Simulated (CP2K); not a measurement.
# A workflow on KLi (Lithium Potassium)

We compute energy and gradient (singlet KLi, BLYP/TZV2P-MOLOPT-PBE-GTH), then energy and gradient (doublet KLi+, UBLYP/TZV2P-MOLOPT-PBE-GTH), then energy and forces (singlet KLi, BLYP/TZV2P-MOLOPT-PBE-GTH), then energy and forces (doublet KLi+, UBLYP/TZV2P-MOLOPT-PBE-GTH), then energy and forces (singlet KLi, BLYP/TZV2P-MOLOPT-PBE-GTH), then energy and gradient (doublet KLi+, UBLYP/TZV2P-MOLOPT-PBE-GTH) of KLi. The setting varied is the overall precision threshold. 

The results are computed with CP2K 2026.2.

6 further runs of the same task are left out: 6 set aside as unsound or not needed.

## 1. Starting point

The species is KLi (2 atoms), meant as a singlet with charge 0. SMILES: `[Li][K]`. Geometry: the measured bond length.

Bond lengths: Li1–K2 3.270 Å.

## 2. Energy and gradient at BLYP/TZV2P-MOLOPT-PBE-GTH (core potential) (run 1)

run.inp reads:

```
&GLOBAL
  PROJECT run
  RUN_TYPE ENERGY_FORCE
  PRINT_LEVEL MEDIUM
&END GLOBAL
&FORCE_EVAL
  METHOD QS
  &DFT
    BASIS_SET_FILE_NAME BASIS_MOLOPT_UZH
    POTENTIAL_FILE_NAME POTENTIAL_UZH
    CHARGE 0
    MULTIPLICITY 1
    &QS
      METHOD GPW
      EPS_DEFAULT 1.0E-10
    &END QS
    ! real-space grids
    &MGRID
      CUTOFF 400
      REL_CUTOFF 50
      NGRIDS 4
    &END MGRID
    &POISSON
      PERIODIC NONE
      POISSON_SOLVER MULTIPOLE
    &END POISSON
    &SCF
      SCF_GUESS ATOMIC
      EPS_SCF 1.0E-06
      MAX_SCF 50
      &OT ON
        MINIMIZER DIIS
        PRECONDITIONER FULL_SINGLE_INVERSE
      &END OT
      &OUTER_SCF
        EPS_SCF 1.0E-06
        MAX_SCF 5
      &END OUTER_SCF
    &END SCF
    &XC
      &XC_FUNCTIONAL BLYP
      &END XC_FUNCTIONAL
    &END XC
    ! extra output
    &PRINT
      &MOMENTS
        PERIODIC F
        REFERENCE COM
        MAX_MOMENT 1
      &END MOMENTS
      &MO_CUBES
        NLUMO 1
        NHOMO -1
        WRITE_CUBE F
      &END MO_CUBES
      &HIRSHFELD OFF
      &END HIRSHFELD
    &END PRINT
  &END DFT
  ! atoms, cell and kinds
  &SUBSYS
    &CELL
      ABC [angstrom] 9.4 9.4 12.7
      PERIODIC NONE
    &END CELL
    &COORD
      UNIT bohr
      Li     0.0000000     0.0000000     0.0000000
      K      0.0000000     0.0000000     6.1794044
    &END COORD
    &TOPOLOGY
      &CENTER_COORDINATES
      &END CENTER_COORDINATES
    &END TOPOLOGY
    &KIND Li
      BASIS_SET TZV2P-MOLOPT-PBE-GTH-q3
      POTENTIAL GTH-PBE-q3
    &END KIND
    &KIND K
      BASIS_SET TZV2P-MOLOPT-PBE-GTH-q9
      POTENTIAL GTH-PBE-q9
    &END KIND
  &END SUBSYS
  &PRINT
    &FORCES ON
    &END FORCES
  &END PRINT
&END FORCE_EVAL
```

Launch:

```bash
$ OMP_NUM_THREADS=2 cp2k.psmp -i run.inp -o run.out
```

What it wrote:

```text
CP2K| version string:                                       CP2K version 2026.2
[...]
 GLOBAL| Method name                                                        CP2K
[...]
 GLOBAL| Run type                                                   ENERGY_FORCE
[...]
 DFT| Spin restricted Kohn-Sham (RKS) calculation                            RKS
 DFT| Multiplicity                                                             1
[...]
 DFT| Charge                                                                   0
[...]
 FUNCTIONAL| BECKE88:
 FUNCTIONAL| LYP:
 QS| Method:                                                                 GPW
[...]
 QS| Density cutoff [a.u.]:                                                200.0
[...]
 QS| Relative density cutoff [a.u.]:                                        25.0
[...]
                             - Atoms:                                          2
[...]
                             - Spherical basis functions:                     38
[...]
 Number of electrons:                                                         12
[...]
     1 OT DIIS     0.80E-01    1.3     0.37155673       -34.8129325279 -3.48E+01
[...]
    38 OT DIIS     0.80E-01    1.3     0.00000097       -35.6622632388 -8.38E-11
  *** SCF run converged in    38 steps ***
[...]
  Overlap energy of the core charge distribution:               0.00000000000000
  Self energy of the core charge distribution:                -66.75441155781307
  Core Hamiltonian energy:                                     14.26715532070534
  Hartree energy:                                              22.87455709802613
  Exchange-correlation energy:                                 -6.04956409971557
  Total energy:                                               -35.66226323879717
[...]
                     Mulliken Population Analysis
 #  Atom  Element  Kind  Atomic population                           Net charge
       1     Li       1          3.205045                             -0.205045
       2     K        2          8.794955                              0.205045
 # Total charge                             12.000000                  0.000000
[...]
  Dipole moment [Debye]
    X= -0.9759830E-04 Y=  0.2007306E-03 Z=  0.2139238E+01  Total=      2.1392379
[...]
 HOMO - LUMO gap [eV] :    1.106502
[...]
 ENERGY| Total FORCE_EVAL ( QS ) energy [hartree]            -35.662263238845519
 FORCES| Atomic forces [hartree/bohr]
 FORCES|   Atom     x               y               z               |f|
 FORCES|      1 -7.44269921E-09  1.52243698E-08 -1.79002684E-03   1.79002684E-03
 FORCES|      2  9.84559990E-09 -1.31272052E-08  1.81284465E-03   1.81284465E-03
 FORCES| Sum     2.40290069E-09  2.09716466E-09  2.28178101E-05
 FORCES| Total atomic force                                       2.28178103E-05
[...]
```

It took 55 s on 2 threads of Intel Xeon Platinum 8488C (Sapphire Rapids), shared host; peak memory 1.1 GiB.

## 3. The doublet cation: energy and forces at UBLYP/TZV2P-MOLOPT-PBE-GTH (core potential) (run 2)

calc.inp reads:

```
&GLOBAL
  PROJECT calc
  RUN_TYPE ENERGY_FORCE
  PRINT_LEVEL MEDIUM
&END GLOBAL

&FORCE_EVAL
  METHOD Quickstep
  &DFT
    BASIS_SET_FILE_NAME BASIS_MOLOPT_UZH
    POTENTIAL_FILE_NAME POTENTIAL_UZH
    CHARGE 1
    MULTIPLICITY 2
    UNRESTRICTED_KOHN_SHAM T
    &QS
      METHOD GPW
      EPS_DEFAULT 1.0E-10
    &END QS
    ! plane-wave cutoff in Ry
    &MGRID
      CUTOFF 400
      REL_CUTOFF 50
      NGRIDS 4
    &END MGRID
    &POISSON
      PERIODIC NONE
      POISSON_SOLVER MULTIPOLE
    &END POISSON
    &SCF
      SCF_GUESS ATOMIC
      EPS_SCF 1.0E-06
      MAX_SCF 50
      &OT
        MINIMIZER DIIS
        PRECONDITIONER FULL_ALL
      &END OT
      &OUTER_SCF
        EPS_SCF 1.0E-06
        MAX_SCF 8
      &END OUTER_SCF
    &END SCF
    ! exchange and correlation
    &XC
      &XC_FUNCTIONAL BLYP
      &END XC_FUNCTIONAL
    &END XC
    ! extra output
    &PRINT
      &MOMENTS
        PERIODIC F
        REFERENCE COM
        MAX_MOMENT 1
      &END MOMENTS
      &MO_CUBES
        NLUMO 1
        NHOMO -1
        WRITE_CUBE F
      &END MO_CUBES
      &HIRSHFELD OFF
      &END HIRSHFELD
    &END PRINT
  &END DFT
  ! atoms, cell and kinds
  &SUBSYS
    ! box in angstrom
    &CELL
      ABC 9.4 9.4 12.7
      PERIODIC NONE
    &END CELL
    &COORD
      UNIT bohr
      Li     0.0000000     0.0000000     0.0000000
      K      0.0000000     0.0000000     6.1794044
    &END COORD
    &TOPOLOGY
      &CENTER_COORDINATES
      &END CENTER_COORDINATES
    &END TOPOLOGY
    &KIND Li
      BASIS_SET TZV2P-MOLOPT-PBE-GTH-q3
      POTENTIAL GTH-PBE-q3
    &END KIND
    &KIND K
      BASIS_SET TZV2P-MOLOPT-PBE-GTH-q9
      POTENTIAL GTH-PBE-q9
    &END KIND
  &END SUBSYS
  ! extra output
  &PRINT
    &FORCES ON
    &END FORCES
  &END PRINT
&END FORCE_EVAL
```

Launch:

```bash
$ OMP_NUM_THREADS=2 cp2k.psmp -i calc.inp > calc.out 2>&1
```

What it wrote:

```text
CP2K| version string:                                       CP2K version 2026.2
[...]
 GLOBAL| Method name                                                        CP2K
[...]
 GLOBAL| Run type                                                   ENERGY_FORCE
[...]
 DFT| Spin unrestricted (spin-polarized) Kohn-Sham calculation               UKS
 DFT| Multiplicity                                                             2
[...]
 DFT| Charge                                                                   1
[...]
 FUNCTIONAL| BECKE88:
 FUNCTIONAL| LYP:
 QS| Method:                                                                 GPW
[...]
 QS| Density cutoff [a.u.]:                                                200.0
[...]
 QS| Relative density cutoff [a.u.]:                                        25.0
[...]
                             - Atoms:                                          2
[...]
                             - Spherical basis functions:                     38
[...]
 Number of electrons:                                                          6
[...]
     1 OT DIIS     0.15E+00    2.5     0.16951955       -33.5976648979 -3.36E+01
[...]
    21 OT DIIS     0.15E+00    2.6     0.00000062       -35.4925692715 -1.38E-10
  *** SCF run converged in    21 steps ***
[...]
  Overlap energy of the core charge distribution:               0.00000000000000
  Self energy of the core charge distribution:                -66.75441155781307
  Core Hamiltonian energy:                                     14.20175907916205
  Hartree energy:                                              22.99652186701747
  Exchange-correlation energy:                                 -5.93643865985924
  Total energy:                                               -35.49256927149279
[...]
                     Mulliken Population Analysis
 #  Atom  Element  Kind  Atomic population (alpha,beta) Net charge  Spin moment
       1     Li       1         1.683561     1.001538     0.314901     0.682024
       2     K        2         4.316439     3.998462     0.685099     0.317976
 # Total charge and spin        6.000000     5.000000     1.000000     1.000000
[...]
  Dipole moment [Debye]
    X= -0.1247166E-04 Y= -0.1075250E-06 Z= -0.3379656E+01  Total=      3.3796561
[...]
 HOMO - LUMO gap [eV] :   15.477688
[...]
 ENERGY| Total FORCE_EVAL ( QS ) energy [hartree]            -35.492569271528836
 FORCES| Atomic forces [hartree/bohr]
 FORCES|   Atom     x               y               z               |f|
 FORCES|      1 -7.06340360E-09 -7.63750978E-09 -8.39932460E-03   8.39932460E-03
 FORCES|      2  7.24315957E-09  1.05174462E-08  8.42316438E-03   8.42316438E-03
 FORCES| Sum     1.79755971E-10  2.87993644E-09  2.38397882E-05
 FORCES| Total atomic force                                       2.38397884E-05
[...]
```

Wall time 61 s (2 threads of Intel Xeon Platinum 8488C (Sapphire Rapids), shared host); peak memory 1.3 GiB.

Runs 3 to 5 aren't shown in full; the table further down has their settings and results.

## 4. The doublet cation: energy and gradient at UBLYP/TZV2P-MOLOPT-PBE-GTH (core potential) (run 6)

qs.inp reads:

```
&global
  project_name qs
  run_type ENERGY_FORCE
  print_level MEDIUM
&end global

&force_eval
  method QS
  &dft
    basis_set_file_name BASIS_MOLOPT_UZH
    potential_file_name POTENTIAL_UZH
    charge 1
    multiplicity 2
    uks T
    &qs
      method GPW
      eps_default 1.0E-14
    &end qs
    &mgrid
      cutoff 400
      rel_cutoff 50
      ngrids 4
    &end mgrid
    &poisson
      periodic NONE
      poisson_solver MULTIPOLE
    &end poisson
    &scf
      scf_guess ATOMIC
      eps_scf 1.0E-06
      max_scf 50
      &ot
        minimizer DIIS
        preconditioner FULL_ALL
      &end ot
      &outer_scf
        eps_scf 1.0E-06
        max_scf 8
      &end outer_scf
    &end scf
    &xc
      &xc_functional BLYP
      &end xc_functional
    &end xc
    &print
      &moments
        periodic F
        reference COM
        max_moment 1
      &end moments
      &mo_cubes
        nlumo 1
        nhomo -1
        write_cube F
      &end mo_cubes
      &hirshfeld OFF
      &end hirshfeld
    &end print
  &end dft
  &subsys
    &cell
      abc 9.4 9.4 12.7
      periodic NONE
    &end cell
    &coord
      UNIT bohr
      Li     0.0000000     0.0000000     0.0000000
      K      0.0000000     0.0000000     6.1794044
    &end coord
    &topology
      &center_coordinates
      &end center_coordinates
    &end topology
    &kind Li
      basis_set TZV2P-MOLOPT-PBE-GTH-q3
      potential GTH-PBE-q3
    &end kind
    &kind K
      basis_set TZV2P-MOLOPT-PBE-GTH-q9
      potential GTH-PBE-q9
    &end kind
  &end subsys
  &print
    &forces ON
    &end forces
  &end print
&end force_eval
```

Launch:

```bash
$ OMP_NUM_THREADS=2 cp2k.psmp -i qs.inp > qs.out 2>&1
```

What it wrote:

```text
CP2K| version string:                                       CP2K version 2026.2
[...]
 GLOBAL| Method name                                                        CP2K
[...]
 GLOBAL| Run type                                                   ENERGY_FORCE
[...]
 DFT| Spin unrestricted (spin-polarized) Kohn-Sham calculation               UKS
 DFT| Multiplicity                                                             2
[...]
 DFT| Charge                                                                   1
[...]
 FUNCTIONAL| BECKE88:
 FUNCTIONAL| LYP:
 QS| Method:                                                                 GPW
[...]
 QS| Density cutoff [a.u.]:                                                200.0
[...]
 QS| Relative density cutoff [a.u.]:                                        25.0
[...]
                             - Atoms:                                          2
[...]
                             - Spherical basis functions:                     38
[...]
 Number of electrons:                                                          6
[...]
     1 OT DIIS     0.15E+00    2.1     0.16951955       -33.5976648972 -3.36E+01
[...]
    21 OT DIIS     0.15E+00    2.7     0.00000062       -35.4925692710 -1.38E-10
  *** SCF run converged in    21 steps ***
[...]
  Overlap energy of the core charge distribution:               0.00000000000000
  Self energy of the core charge distribution:                -66.75441155781307
  Core Hamiltonian energy:                                     14.20175908568261
  Hartree energy:                                              22.99652186092749
  Exchange-correlation energy:                                 -5.93643865975164
  Total energy:                                               -35.49256927095461
[...]
                     Mulliken Population Analysis
 #  Atom  Element  Kind  Atomic population (alpha,beta) Net charge  Spin moment
       1     Li       1         1.683561     1.001538     0.314901     0.682024
       2     K        2         4.316439     3.998462     0.685099     0.317976
 # Total charge and spin        6.000000     5.000000     1.000000     1.000000
[...]
  Dipole moment [Debye]
    X= -0.1247507E-04 Y= -0.1074247E-06 Z= -0.3379656E+01  Total=      3.3796561
[...]
 HOMO - LUMO gap [eV] :   15.477708
[...]
 ENERGY| Total FORCE_EVAL ( QS ) energy [hartree]            -35.492569270991481
 FORCES| Atomic forces [hartree/bohr]
 FORCES|   Atom     x               y               z               |f|
 FORCES|      1 -6.86104449E-09 -7.43681994E-09 -8.39932379E-03   8.39932379E-03
 FORCES|      2  3.07509470E-09  6.35158726E-09  8.42316305E-03   8.42316305E-03
 FORCES| Sum    -3.78594979E-09 -1.08523268E-09  2.38392647E-05
 FORCES| Total atomic force                                       2.38392650E-05
[...]
```

Wall time 63 s (2 threads of Intel Xeon Platinum 8488C (Sapphire Rapids), shared host); peak memory 1.3 GiB.

## 5. Overview of the runs

```
run                                        level  overall precision threshold    ot preconditioner  partner  energy (Eh)  HOMO energy (eV)  largest force (eV/Å)  wall time
  1   BLYP/TZV2P-MOLOPT-PBE-GTH (core potential)                        1e-10  FULL_SINGLE_INVERSE     base   -35.662263             -2.54                 0.093       55 s
  2  UBLYP/TZV2P-MOLOPT-PBE-GTH (core potential)                        1e-10             FULL_ALL   cation   -35.492569             -7.57                 0.433       61 s
  3   BLYP/TZV2P-MOLOPT-PBE-GTH (core potential)                        1e-12  FULL_SINGLE_INVERSE     base   -35.662263             -2.54                 0.093       56 s
  4  UBLYP/TZV2P-MOLOPT-PBE-GTH (core potential)                        1e-12             FULL_ALL   cation   -35.492569             -7.57                 0.433       68 s
  5   BLYP/TZV2P-MOLOPT-PBE-GTH (core potential)                        1e-14  FULL_SINGLE_INVERSE     base   -35.662263             -2.54                 0.093       52 s
  6  UBLYP/TZV2P-MOLOPT-PBE-GTH (core potential)                        1e-14             FULL_ALL   cation   -35.492569             -7.57                 0.433       63 s
```

## 6. Outcome

```
                                                 quantity         value
                      doublet cation, run 6: total energy  -35.49257 Eh
doublet cation, run 6: HOMO energy (highest over α and β)      -7.57 eV
                              doublet cation, run 6: ⟨S²⟩         0.750
          doublet cation, run 6: largest force on an atom    0.433 eV/Å
       vertical ionisation energy (to the doublet cation)      4.618 eV
```

The vertical ionisation energy comes to 4.62 eV (446 kJ/mol). The negative HOMO energy of the first species, 2.54 eV, lies 2.08 eV below that difference. All runs together took 5.9 min, the longest 68 s.
